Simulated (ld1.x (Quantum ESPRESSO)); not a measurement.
# Pseudopotential generation for platinum: TM, PBE

Task: generate the file, and judge it by its errors in other configurations, its logarithmic derivatives, its ghosts and its cutoff.

Program: ld1.x (Quantum ESPRESSO) 7.5. Reference atom: PBE, scalar-relativistic, spherical and spin-unpolarised. All values are calculated.

### 1 The atom and the settings

The settings as typed:

```
element                        : platinum (Pt, Z = 78)
type                           : norm-conserving Troullier–Martins (Kleinman–Bylander form)
frozen core                    : [Kr] 4d10 4f14
valence charge                 : 18
reference configuration        : 5s2 5p6 5d9 6s1 6p0
partial waves                  : 5s (bound): rc 1.35 bohr; 5p (bound): rc 1.40 bohr; 5d (bound): rc 2.10 bohr
occupied shells without a wave : 6s
local potential                : the d channel
core correction                : Bessel-smoothed model core inside 1.15 bohr
```

The nodes and maxima of the atom's own shells, from an earlier all-electron run, set the scale for the radii.

All-electron outer shells of the reference configuration (PBE, scalar-relativistic, ld1.x):

```json
{"shell": "4d", "level (eV)": "-306.83", "outermost node (bohr)": "0.20", "outermost maximum (bohr)": "0.42"}
{"shell": "5s", "level (eV)": "-101.82", "outermost node (bohr)": "0.49", "outermost maximum (bohr)": "0.87"}
{"shell": "4f", "level (eV)": "-70.08", "outermost node (bohr)": "–", "outermost maximum (bohr)": "0.38"}
{"shell": "5p", "level (eV)": "-56.02", "outermost node (bohr)": "0.53", "outermost maximum (bohr)": "0.98"}
{"shell": "5d", "level (eV)": "-6.14", "outermost node (bohr)": "0.57", "outermost maximum (bohr)": "1.26"}
{"shell": "6s", "level (eV)": "-5.66", "outermost node (bohr)": "1.14", "outermost maximum (bohr)": "2.38"}
{"shell": "6p", "level (eV)": "-0.84", "outermost node (bohr)": "1.36", "outermost maximum (bohr)": "3.69"}
```

### 2 Generation

Pt.in reads:

```
 &input
   title='Pt', zed=78., rel=1, dft='PBE', iswitch=3,
   config='[Xe] 4f14 5d9 6s1 6p0',
   nld=3, rlderiv=2.30, eminld=-9.0, emaxld=5.0, deld=0.04
 /
 &inputp
   pseudotype=2, tm=.true., lloc=2,
   nlcc=.true., new_core_ps=.true., rcore=1.15,
   file_pseudopw='Pt.UPF', file_wfcaegen='ae.wfc', file_wfcncgen='nc.wfc', file_beta='beta', file_chi='chi'
 /
3
5S  1  0   2.00   0.00  1.35  1.35  0.0
5P  2  1   6.00   0.00  1.40  1.40  0.0
5D  3  2   9.00   0.00  2.10  2.10  0.0
 &test
   configts(1)='5s2 5p6 5d9 6s1 6p0'
 /
```

Launch:

```sh
$ ld1.x < Pt.in > Pt.out
```

The output, Pt.out (without the banner and most projector matrices):

```text
     Program LD1 v.7.5
     --------------------------- All-electron run ----------------------------

     Pt
     scalar relativistic calculation

     atomic number is 78.00
     dft =PBE   lsd =0 sic =0 latt =0  beta=0.20 tr2=1.0E-14
     Exchange-correlation= PBE
                           (   1   4   3   4   0   0   0)
     mesh =1277 r(mesh) =  98.81913 a.u. xmin = -7.00 dx = 0.01250
     1 Ry =  13.60569312 eV, c = 137.03599908

     n l     nl                  e(Ry)          e(Ha)          e(eV)
     1 0     1S 1( 2.00)     -5765.1789     -2882.5894    -78439.2542
     2 0     2S 1( 2.00)     -1012.7710      -506.3855    -13779.4512
     2 1     2P 1( 6.00)      -877.5779      -438.7889    -11940.0552
     3 0     3S 1( 2.00)      -237.8928      -118.9464     -3236.6959
     3 1     3P 1( 6.00)      -198.5305       -99.2653     -2701.1453
     4 0     4S 1( 2.00)       -51.1201       -25.5601      -695.5248
     4 1     4P 1( 6.00)       -38.2145       -19.1072      -519.9347
     3 2     3D 1(10.00)      -155.8883       -77.9441     -2120.9682
     5 0     5S 1( 2.00)        -7.4835        -3.7418      -101.8186
     5 1     5P 1( 6.00)        -4.1173        -2.0586       -56.0182
     4 2     4D 1(10.00)       -22.5518       -11.2759      -306.8335
     4 3     4F 1(14.00)        -5.1506        -2.5753       -70.0775
     5 2     5D 1( 9.00)        -0.4514        -0.2257        -6.1410
     6 0     6S 1( 1.00)        -0.4159        -0.2080        -5.6590
     6 1     6P 1( 0.00)        -0.0618        -0.0309        -0.8404

     final scf error:  8.4E-15 reached in  33 iterations

     Etot =  -36827.040744 Ry,  -18413.520372 Ha, -501057.414987 eV

     Ekin =   41083.472486 Ry,   20541.736243 Ha,  558969.119073 eV
     Encl =  -91527.342179 Ry,  -45763.671089 Ha,-1245292.930048 eV
     Eh   =   14325.193858 Ry,    7162.596929 Ha,  194904.191556 eV
     Exc  =    -708.364909 Ry,    -354.182454 Ha,   -9637.795568 eV

     normalization and overlap integrals

     s(1S/1S) =  1.000000  <r> =   0.0171  <r2> =    0.0004  r(max) =   0.0106
     s(2S/2S) =  1.000000  <r> =   0.0723  <r2> =    0.0062  r(max) =   0.0612
     s(2P/2P) =  1.000000  <r> =   0.0652  <r2> =    0.0052  r(max) =   0.0507
     s(3S/3S) =  1.000000  <r> =   0.1871  <r2> =    0.0400  r(max) =   0.1726
     s(3P/3P) =  1.000000  <r> =   0.1882  <r2> =    0.0411  r(max) =   0.1726
     s(4S/4S) =  1.000000  <r> =   0.4150  <r2> =    0.1944  r(max) =   0.3890
     s(4P/4P) =  1.000000  <r> =   0.4419  <r2> =    0.2219  r(max) =   0.4089
     s(3D/3D) =  1.000000  <r> =   0.1704  <r2> =    0.0340  r(max) =   0.1396
     s(5S/5S) =  1.000000  <r> =   0.9525  <r2> =    1.0184  r(max) =   0.8657
     s(5P/5P) =  1.000000  <r> =   1.1047  <r2> =    1.3824  r(max) =   0.9810
     s(4D/4D) =  1.000000  <r> =   0.4682  <r2> =    0.2534  r(max) =   0.4193
     s(4F/4F) =  1.000000  <r> =   0.5162  <r2> =    0.3247  r(max) =   0.3842
     s(5D/5D) =  1.000000  <r> =   1.6991  <r2> =    3.5189  r(max) =   1.2596
     s(6S/6S) =  1.000000  <r> =   2.9330  <r2> =    9.9362  r(max) =   2.3828
     s(6P/6P) =  1.000000  <r> =   5.0579  <r2> =   31.0052  r(max) =   3.6906

     ------------------------ End of All-electron run ------------------------

     --------------------- Generating NC pseudopotential ---------------------

      Generating local pot.: lloc=2, matching radius rcloc =   2.1000

      Computing core charge for nlcc:

       r > 1.15 : true rho core
      Core charge pseudized with two Bessel functions
      Integrated core pseudo-charge :   8.43

      Wfc   5S  rcut= 1.341  Using Troullier-Martins method

      Wfc   5P  rcut= 1.410  Using Troullier-Martins method

     ------------------- End of pseudopotential generation -------------------

     [... the all-electron block is printed once more ...]


     Computing logarithmic derivative in   2.30957

       Warning: n=1, l=0 expected 0 nodes, found 1
       Setting wfc to zero for this iteration
       (This warning will only be printed once per wavefunction)

     Computing logarithmic derivative in   2.30957
     Computing the partial wave expansion
     R is outside the sphere for l=    0 j= 0.00
     R is outside the sphere for l=    1 j= 0.00
       no projector for channel:   2

     ---------------------- Testing the pseudopotential ----------------------

     Pt
     scalar relativistic calculation

     atomic number is 78.00   valence charge is 18.00
     dft =PBE   lsd =0 sic =0 latt =0  beta=0.20 tr2=1.0E-14
     mesh =1277 r(mesh) =  98.81913 xmin = -7.00 dx = 0.01250

     n l     nl             e AE (Ry)        e PS (Ry)    De AE-PS (Ry)
     1 0     5S   1( 2.00)       -7.48353       -7.48354        0.00001
     2 1     5P   1( 6.00)       -4.11726       -4.11729        0.00003
     3 2     5D   1( 9.00)       -0.45135       -0.45135        0.00000
     2 0     6S   1( 1.00)       -0.41593       -0.36926       -0.04667  !
     3 1     6P   1( 0.00)       -0.06177       -0.05519       -0.00657  !

     eps = 8.2E-15  iter = 14

     Etot =  -36827.040744 Ry,  -18413.520372 Ha, -501057.414987 eV
     Etotps =  -256.578146 Ry,    -128.289073 Ha,   -3490.923514 eV

     Ekin =      74.378815 Ry,      37.189407 Ha,    1011.975326 eV
     Encl =    -489.607434 Ry,    -244.803717 Ha,   -6661.448494 eV
     Ehrt =     201.978618 Ry,     100.989309 Ha,    2748.059089 eV
     Ecxc =     -43.647001 Ry,     -21.823501 Ha,    -593.847703 eV
     (Ecc =     -15.806847 Ry,      -7.903424 Ha,    -215.063115 eV)
     Epseu=       0.318857 Ry,       0.159428 Ha,       4.338268 eV

     ---------------------- End of pseudopotential test ----------------------
```

Run time: 2.8 s. Hardware: 1 thread of Intel Xeon Platinum 8488C, shared host. (Generation and the later configuration tests together.)

All-electron and pseudo partial waves u(r) = r·R(r), from the program's wave files:

```
r (bohr)    5p AE   5p PS
   0.105   0.2975  0.0236
   0.210   0.0295  0.0931
   0.315  -0.5599  0.2051
   0.420  -0.4656  0.3534
   0.525  -0.0032  0.5276
   0.630   0.4791  0.7117
   0.735   0.8339  0.8828
   0.840   1.0368  1.0143
   0.945   1.1138  1.0849
   1.050   1.1013  1.0864
   1.155   1.0335  1.0296
   1.260   0.9362  0.9358
   1.365   0.8271  0.8271
   1.470   0.7177  0.7177
   1.575   0.6144  0.6144
   1.680   0.5206  0.5206
   1.785   0.4377  0.4377
   1.890   0.3657  0.3657
   1.995   0.3041  0.3041
   2.100   0.2519  0.2519
   2.205   0.2079  0.2079
   2.310   0.1712  0.1712
   2.415   0.1407  0.1407
   2.520   0.1154  0.1154
   2.625   0.0945  0.0945
   2.730   0.0772  0.0772
```

[end of part 1 of 2]
